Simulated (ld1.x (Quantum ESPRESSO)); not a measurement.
**Pseudopotential generation for Au: RRKJ, LDA (PW92)**

Aim: build the potential from the settings below, then test how well it stands in for the atom: other configurations, scattering, ghost states and the plane-wave cutoff that it needs.

The numbers are computed with ld1.x (Quantum ESPRESSO) 7.5 (LDA (PW92), scalar-relativistic, spin-unpolarised reference atom).

### Step 1. Settings

Typed settings, in words:

```
element                        : gold (Au, Z = 79)
type                           : norm-conserving RRKJ (Kleinman–Bylander form)
frozen core                    : [Kr] 4d10 4f14
valence charge                 : 19
reference configuration        : 5s2 5p6 5d10 6s1 6p0
partial waves                  : 5s (bound): rc 1.45 bohr; 5d (bound): rc 1.25 bohr; 5p (bound): rc 1.20 bohr
occupied shells without a wave : 6s
local potential                : the p channel
core correction                : not asked for
```

An earlier all-electron run gives the scale for the radii.

All-electron outer shells of the reference configuration (LDA (PW92), scalar-relativistic, ld1.x):

```tsv
shell	level (eV)	outermost node (bohr)	outermost maximum (bohr)
4d	-325.87	0.20	0.41
5s	-108.78	0.48	0.84
4f	-81.58	–	0.37
5p	-60.06	0.52	0.96
5d	-7.12	0.56	1.21
6s	-6.08	1.11	2.32
6p	-0.88	1.32	3.51
```

### Step 2. The generation run

File Au.in:

```
 &input
   title='Au', zed=79., rel=1, dft='PW', iswitch=3,
   config='[Xe] 4f14 5d10 6s1 6p0',
   nld=3, rlderiv=1.60, eminld=-10.0, emaxld=5.0, deld=0.04
 /
 &inputp
   pseudotype=2, tm=.false., rho0=0.02, lloc=1,
   nlcc=.false.,
   file_pseudopw='Au.UPF', file_wfcaegen='ae.wfc', file_wfcncgen='nc.wfc', file_beta='beta', file_chi='chi'
 /
3
5S  1  0   2.00   0.00  1.45  1.45  0.0
5D  3  2  10.00   0.00  1.25  1.25  0.0
5P  2  1   6.00   0.00  1.20  1.20  0.0
 &test
   configts(1)='5s2 5p6 5d10 6s1 6p0'
 /
```

On the command line:

```console
ld1.x < Au.in > Au.out
```

Output in Au.out (without the banner and most projector matrices):

```text
     Program LD1 v.7.5
     --------------------------- All-electron run ----------------------------

     Au
     scalar relativistic calculation

     atomic number is 79.00
     dft =PW   lsd =0 sic =0 latt =0  beta=0.20 tr2=1.0E-14
     Exchange-correlation= PW
                           (   1   4   0   0   0   0   0)
     mesh =1279 r(mesh) = 100.03820 a.u. xmin = -7.00 dx = 0.01250
     1 Ry =  13.60569312 eV, c = 137.03599908

     n l     nl                  e(Ry)          e(Ha)          e(eV)
     1 0     1S 1( 2.00)     -5933.0776     -2966.5388    -80723.6326
     2 0     2S 1( 2.00)     -1046.9154      -523.4577    -14244.0102
     2 1     2P 1( 6.00)      -905.3116      -452.6558    -12317.3925
     3 0     3S 1( 2.00)      -247.0738      -123.5369     -3361.6107
     3 1     3P 1( 6.00)      -206.0129      -103.0064     -2802.9481
     4 0     4S 1( 2.00)       -53.5786       -26.7893      -728.9746
     4 1     4P 1( 6.00)       -40.1122       -20.0561      -545.7540
     3 2     3D 1(10.00)      -162.1069       -81.0534     -2205.5763
     5 0     5S 1( 2.00)        -7.9950        -3.9975      -108.7775
     5 1     5P 1( 6.00)        -4.4144        -2.2072       -60.0606
     4 2     4D 1(10.00)       -23.9508       -11.9754      -325.8666
     4 3     4F 1(14.00)        -5.9962        -2.9981       -81.5821
     5 2     5D 1(10.00)        -0.5230        -0.2615        -7.1158
     6 0     6S 1( 1.00)        -0.4471        -0.2235        -6.0828
     6 1     6P 1( 0.00)        -0.0648        -0.0324        -0.8820

     final scf error:  8.4E-15 reached in  42 iterations

     Etot =  -38002.725966 Ry,  -19001.362983 Ha, -517053.427329 eV

     Ekin =   42520.844689 Ry,   21260.422345 Ha,  578525.564175 eV
     Encl =  -94590.573415 Ry,  -47295.286707 Ha,-1286970.314209 eV
     Eh   =   14770.611465 Ry,    7385.305732 Ha,  200964.406832 eV
     Exc  =    -703.608706 Ry,    -351.804353 Ha,   -9573.084126 eV

     normalization and overlap integrals

     s(1S/1S) =  1.000000  <r> =   0.0169  <r2> =    0.0004  r(max) =   0.0104
     s(2S/2S) =  1.000000  <r> =   0.0712  <r2> =    0.0060  r(max) =   0.0604
     s(2P/2P) =  1.000000  <r> =   0.0643  <r2> =    0.0050  r(max) =   0.0501
     s(3S/3S) =  1.000000  <r> =   0.1840  <r2> =    0.0387  r(max) =   0.1704
     s(3P/3P) =  1.000000  <r> =   0.1852  <r2> =    0.0398  r(max) =   0.1683
     s(4S/4S) =  1.000000  <r> =   0.4073  <r2> =    0.1872  r(max) =   0.3841
     s(4P/4P) =  1.000000  <r> =   0.4339  <r2> =    0.2140  r(max) =   0.4038
     s(3D/3D) =  1.000000  <r> =   0.1677  <r2> =    0.0329  r(max) =   0.1378
     s(5S/5S) =  1.000000  <r> =   0.9258  <r2> =    0.9621  r(max) =   0.8441
     s(5P/5P) =  1.000000  <r> =   1.0720  <r2> =    1.3018  r(max) =   0.9565
     s(4D/4D) =  1.000000  <r> =   0.4586  <r2> =    0.2431  r(max) =   0.4088
     s(4F/4F) =  1.000000  <r> =   0.4987  <r2> =    0.3016  r(max) =   0.3746
     s(5D/5D) =  1.000000  <r> =   1.6213  <r2> =    3.1909  r(max) =   1.2129
     s(6S/6S) =  1.000000  <r> =   2.8370  <r2> =    9.2741  r(max) =   2.3234
     s(6P/6P) =  1.000000  <r> =   4.7729  <r2> =   27.6395  r(max) =   3.5098

     ------------------------ End of All-electron run ------------------------

     --------------------- Generating NC pseudopotential ---------------------

      Generating local pot.: lloc=1, matching radius rcloc =   1.2000

      Wfc   5S  rcut= 1.463  Estimated cut-off energy=       25.89 Ry
      Using 4 Bessel functions for this wfc, rho(0) = 0.020
      This function has    0 nodes for 0 < r <    1.463

      Wfc   5D  rcut= 1.259  Estimated cut-off energy=      145.07 Ry
      This function has    0 nodes for 0 < r <    1.259

     ------------------- End of pseudopotential generation -------------------

     [... the all-electron block is printed once more ...]


     Computing logarithmic derivative in   1.60692
     Computing logarithmic derivative in   1.60692
     Computing the partial wave expansion
     R is outside the sphere for l=    0 j= 0.00
       no projector for channel:   1
     R is outside the sphere for l=    2 j= 0.00

     ---------------------- Testing the pseudopotential ----------------------

     Au
     scalar relativistic calculation

     atomic number is 79.00   valence charge is 19.00
     dft =PW   lsd =0 sic =0 latt =0  beta=0.20 tr2=1.0E-14
     mesh =1279 r(mesh) = 100.03820 xmin = -7.00 dx = 0.01250

     n l     nl             e AE (Ry)        e PS (Ry)    De AE-PS (Ry)
     1 0     5S   1( 2.00)       -7.99500       -7.99499       -0.00001
     2 1     5P   1( 6.00)       -4.41437       -4.41444        0.00007
     3 2     5D   1(10.00)       -0.52300       -0.52300       -0.00000
     2 0     6S   1( 1.00)       -0.44708       -0.49285        0.04577  !
     3 1     6P   1( 0.00)       -0.06483       -0.06633        0.00150

     eps = 7.2E-15  iter = 15

     Etot =  -38002.725966 Ry,  -19001.362983 Ha, -517053.427329 eV
     Etotps =  -273.308004 Ry,    -136.654002 Ha,   -3718.544835 eV

     Ekin =      86.540385 Ry,      43.270193 Ha,    1177.441923 eV
     Encl =    -567.799366 Ry,    -283.899683 Ha,   -7725.303934 eV
     Ehrt =     232.966289 Ry,     116.483144 Ha,    3169.667830 eV
     Ecxc =     -25.106562 Ry,     -12.553281 Ha,    -341.592185 eV
     Epseu=       0.091251 Ry,       0.045625 Ha,       1.241531 eV

     ---------------------- End of pseudopotential test ----------------------
```

Wall time 2.2 s (1 thread of Neoverse-V2, shared host). (Generation and the later configuration tests together.)

All-electron and pseudo partial waves u(r) = r·R(r), from the program's wave files:

| r (bohr) | 5d AE | 5d PS | 5p AE | 5p PS |
| --- | --- | --- | --- | --- |
| 0.072 | 0.2235 | 0.0005 | -0.0087 | 0.0092 |
| 0.145 | 0.2021 | 0.0040 | 0.4052 | 0.0377 |
| 0.217 | -0.1101 | 0.0140 | -0.0542 | 0.0851 |
| 0.290 | -0.3532 | 0.0352 | -0.5152 | 0.1537 |
| 0.362 | -0.4090 | 0.0715 | -0.6021 | 0.2423 |
| 0.435 | -0.3167 | 0.1276 | -0.3891 | 0.3536 |
| 0.507 | -0.1458 | 0.2031 | -0.0429 | 0.4826 |
| 0.580 | 0.0550 | 0.2977 | 0.3228 | 0.6275 |
| 0.652 | 0.2473 | 0.4030 | 0.6322 | 0.7744 |
| 0.725 | 0.4192 | 0.5129 | 0.8682 | 0.9135 |
| 0.798 | 0.5605 | 0.6162 | 1.0235 | 1.0267 |
| 0.870 | 0.6689 | 0.7032 | 1.1074 | 1.1004 |
| 0.942 | 0.7488 | 0.7703 | 1.1359 | 1.1309 |
| 1.015 | 0.8044 | 0.8168 | 1.1222 | 1.1206 |
| 1.088 | 0.8385 | 0.8441 | 1.0785 | 1.0783 |
| 1.160 | 0.8551 | 0.8566 | 1.0163 | 1.0163 |
| 1.232 | 0.8584 | 0.8585 | 0.9430 | 0.9430 |
| 1.305 | 0.8513 | 0.8513 | 0.8633 | 0.8633 |
| 1.378 | 0.8362 | 0.8362 | 0.7825 | 0.7825 |
| 1.450 | 0.8155 | 0.8155 | 0.7047 | 0.7047 |
| 1.522 | 0.7909 | 0.7909 | 0.6307 | 0.6307 |
| 1.595 | 0.7630 | 0.7630 | 0.5605 | 0.5605 |
| 1.668 | 0.7334 | 0.7334 | 0.4960 | 0.4960 |
| 1.740 | 0.7032 | 0.7032 | 0.4380 | 0.4380 |
| 1.812 | 0.6727 | 0.6727 | 0.3857 | 0.3857 |
| 1.885 | 0.6418 | 0.6418 | 0.3381 | 0.3381 |

[end of part 1 of 2]
